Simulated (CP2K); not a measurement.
# PM6 run of C2F6 (hexafluoroethane)

Aim: the energy change on altering one bond length of C2F6 (hexafluoroethane) at PM6, from 2 runs. 

The calculation is run with CP2K 2026.2.

4 further runs of the same task are left out: 4 set aside as unsound or not needed.

### Step 1. The structure to begin with

The species is C2F6 (8 atoms), meant as a singlet with charge 0. As SMILES, `FC(F)(F)C(F)(F)F`. The shape is that of a PBE0-D4/def2-TZVP optimisation.

Bond lengths: F1–C2 1.325 Å, C2–F3 1.325 Å, C2–F4 1.325 Å, C2–C5 1.549 Å, C5–F6 1.325 Å, C5–F7 1.325 Å, C5–F8 1.325 Å. Some angles: F1–C2–F3 109.1°, F1–C2–F4 109.1°, F1–C2–C5 109.8°, F3–C2–F4 109.1°, F3–C2–C5 109.8°, F4–C2–C5 109.8°, C2–C5–F6 109.8°, C2–C5–F7 109.8°, C2–C5–F8 109.8°, F6–C5–F7 109.1°.

### Step 2. The energy at PM6

Input file job.inp:

```
&GLOBAL
  PROJECT_NAME job
  RUN_TYPE ENERGY
  PRINT_LEVEL MEDIUM
&END GLOBAL
&FORCE_EVAL
  METHOD Quickstep
  &DFT
    CHARGE 0
    MULTIPLICITY 1
    &QS
      METHOD PM6
      EPS_DEFAULT 1.0E-10
      &SE
        &COULOMB
          CUTOFF [angstrom] 50
          RC_RANGE [angstrom] 0
        &END COULOMB
        &EXCHANGE
          CUTOFF [angstrom] 50
          RC_RANGE [angstrom] 0
        &END EXCHANGE
      &END SE
    &END QS
    &POISSON
      PERIODIC NONE
      POISSON_SOLVER ANALYTIC
    &END POISSON
    ! SCF settings
    &SCF
      SCF_GUESS ATOMIC
      EPS_SCF 1.0E-07
      MAX_SCF 30
      &OT ON
        MINIMIZER DIIS
        PRECONDITIONER FULL_ALL
      &END OT
      &OUTER_SCF
        EPS_SCF 1.0E-07
        MAX_SCF 10
      &END OUTER_SCF
    &END SCF
    ! extra output
    &PRINT
      &MOMENTS
        PERIODIC F
        REFERENCE COM
        MAX_MOMENT 1
      &END MOMENTS
      &MO_CUBES
        NLUMO 5
        NHOMO -1
        WRITE_CUBE F
      &END MO_CUBES
      &HIRSHFELD OFF
      &END HIRSHFELD
    &END PRINT
  &END DFT
  &SUBSYS
    &CELL
      ABC [angstrom] 15.2 15 14.3
      PERIODIC NONE
    &END CELL
    &COORD
      F      1.065570    -0.767260     1.152000
      C      0.662650    -0.397300    -0.054910
      F      1.596070     0.361280    -0.610920
      F      0.478560    -1.476610    -0.801220
      C     -0.662670     0.397270     0.054890
      F     -0.477000     1.479670     0.796360
      F     -1.068680     0.762200    -1.152500
      F     -1.594500    -0.359250     0.616310
    &END COORD
    &TOPOLOGY
      &CENTER_COORDINATES
      &END CENTER_COORDINATES
    &END TOPOLOGY
  &END SUBSYS
&END FORCE_EVAL
```

Run with:

```
$ OMP_NUM_THREADS=1 cp2k.psmp job.inp > job.out
```

Log, cut to the lines that bear on the results:

```text
CP2K| version string:                                       CP2K version 2026.2
[...]
 GLOBAL| Method name                                                        CP2K
[...]
 GLOBAL| Run type                                                         ENERGY
[...]
                             - Atoms:                                          8
[...]
                             - Spherical basis functions:                     32
[...]
 Number of electrons:                                                         50
[...]
     1 OT DIIS     0.15E+00    0.0     0.25434584      -106.3836136215 -1.06E+02
[...]
     9 OT DIIS     0.15E+00    0.0     0.00000005      -112.9126876264 -9.75E-12
  *** SCF run converged in     9 steps ***
  Core-core repulsion energy [eV]:                           6217.81398840746351
  Core Hamiltonian energy [eV]:                             -5123.76359867461815
  Two-electron integral energy [eV]:                        -8333.12175002264848
  Electronic energy [eV]:                                   -9290.32447368594330
  Total energy [eV]:                                        -3072.51048527847934
  Atomic reference energy [eV]:                              3059.08453355776373
  Heat of formation [kcal/mol]:                              -309.60982637466441
[...]
 SE_DIPOLE| Moment [Debye]          0.00010007       0.00014228       0.00011669
 SE_DIPOLE| Derivative [a.u.]       0.00000000       0.00000000       0.00000000
 *** WARNING in qs_scf_post_se.F:140 :: Printing of MO cube files not ***
 *** implemented for Semi-Empirical method.                           ***
 ENERGY| Total FORCE_EVAL ( QS ) energy [hartree]           -112.912687626439492
[...]
```

It took 3.3 s on 1 thread of AMD EPYC (Zen 3), shared host; peak memory 0.19 GiB.

### Step 3. The distorted shape, same level

Input file mol.inp:

```
&GLOBAL
  PROJECT mol
  RUN_TYPE ENERGY
  PRINT_LEVEL MEDIUM
&END GLOBAL

&FORCE_EVAL
  METHOD QS
  &DFT
    CHARGE 0
    MULTIPLICITY 1
    &QS
      METHOD PM6
      EPS_DEFAULT 1.0E-10
      &SE
        &COULOMB
          CUTOFF [angstrom] 50
          RC_RANGE [angstrom] 0
        &END COULOMB
        &EXCHANGE
          CUTOFF [angstrom] 50
          RC_RANGE [angstrom] 0
        &END EXCHANGE
      &END SE
    &END QS
    &POISSON
      PERIODIC NONE
      POISSON_SOLVER ANALYTIC
    &END POISSON
    &SCF
      SCF_GUESS ATOMIC
      EPS_SCF 1.0E-07
      MAX_SCF 30
      &OT ON
        MINIMIZER DIIS
        PRECONDITIONER FULL_ALL
      &END OT
      &OUTER_SCF
        EPS_SCF 1.0E-07
        MAX_SCF 10
      &END OUTER_SCF
    &END SCF
    &PRINT
      &MOMENTS
        PERIODIC F
        REFERENCE COM
        MAX_MOMENT 1
      &END MOMENTS
      &MO_CUBES
        NLUMO 5
        NHOMO -1
        WRITE_CUBE F
      &END MO_CUBES
      &HIRSHFELD OFF
      &END HIRSHFELD
    &END PRINT
  &END DFT
  &SUBSYS
    &CELL
      ABC [angstrom] 15.2 15.5 14.3
      PERIODIC NONE
    &END CELL
    &COORD
      F      1.157617    -0.227594     1.525163
      C      0.754697     0.142366     0.318253
      F      1.688117     0.900946    -0.237757
      F      0.478560    -1.476610    -0.801220
      C     -0.570623     0.936936     0.428053
      F     -0.384953     2.019336     1.169523
      F     -0.976633     1.301866    -0.779337
      F     -1.502453     0.180416     0.989473
    &END COORD
    &TOPOLOGY
      &CENTER_COORDINATES
      &END CENTER_COORDINATES
    &END TOPOLOGY
  &END SUBSYS
&END FORCE_EVAL
```

Run with:

```
$ OMP_NUM_THREADS=1 cp2k.psmp -i mol.inp > mol.out 2>&1
```

Log, cut to the lines that bear on the results:

```text
CP2K| version string:                                       CP2K version 2026.2
[...]
 GLOBAL| Method name                                                        CP2K
[...]
 GLOBAL| Run type                                                         ENERGY
[...]
                             - Atoms:                                          8
[...]
                             - Spherical basis functions:                     32
[...]
 Number of electrons:                                                         50
[...]
     1 OT DIIS     0.15E+00    0.0     0.25262310      -106.6734515058 -1.07E+02
[...]
    12 OT DIIS     0.15E+00    0.0     0.00000004      -112.7876420525 -2.93E-12
  *** SCF run converged in    12 steps ***
  Core-core repulsion energy [eV]:                           5952.60815331739013
  Core Hamiltonian energy [eV]:                             -5116.25786606833117
  Two-electron integral energy [eV]:                        -7810.91621883142670
  Electronic energy [eV]:                                   -9021.71597548404498
  Total energy [eV]:                                        -3069.10782216665393
  Atomic reference energy [eV]:                              3059.08453355776373
  Heat of formation [kcal/mol]:                              -231.14254471162690
[...]
 SE_DIPOLE| Moment [Debye]         -0.17527215      -1.37902424      -0.93533836
 SE_DIPOLE| Derivative [a.u.]       0.00000000       0.00000000       0.00000000
 *** WARNING in qs_scf_post_se.F:140 :: Printing of MO cube files not ***
 *** implemented for Semi-Empirical method.                           ***
 ENERGY| Total FORCE_EVAL ( QS ) energy [hartree]           -112.787642052507550
[...]
```

It took 3.3 s on 1 thread of AMD EPYC (Zen 3), shared host; peak memory 0.18 GiB.

### Step 4. What came out

Level: PM6.

| quantity | value |
| --- | --- |
| first shape: total energy | -112.91269 Eh |
| first shape: dipole moment | 0.00 D |
| first shape: heat of formation | -309.6 kcal/mol |
| distorted shape: total energy | -112.78764 Eh |
| distorted shape: dipole moment | 1.68 D |
| distorted shape: heat of formation | -231.1 kcal/mol |
| energy change with the C2–F4 bond stretched from 1.325 to 1.988 Å | 3.403 eV |

In words: One bond (distorted shape) is far stretched, which a spin-restricted single reference describes badly. With the C2–F4 bond stretched from 1.325 to 1.988 Å the energy rises by 3.40 eV (328 kJ/mol). The first shape isn't relaxed at this level, so the change isn't measured from a minimum. A restricted reference can't describe the breaking bond well at this length.
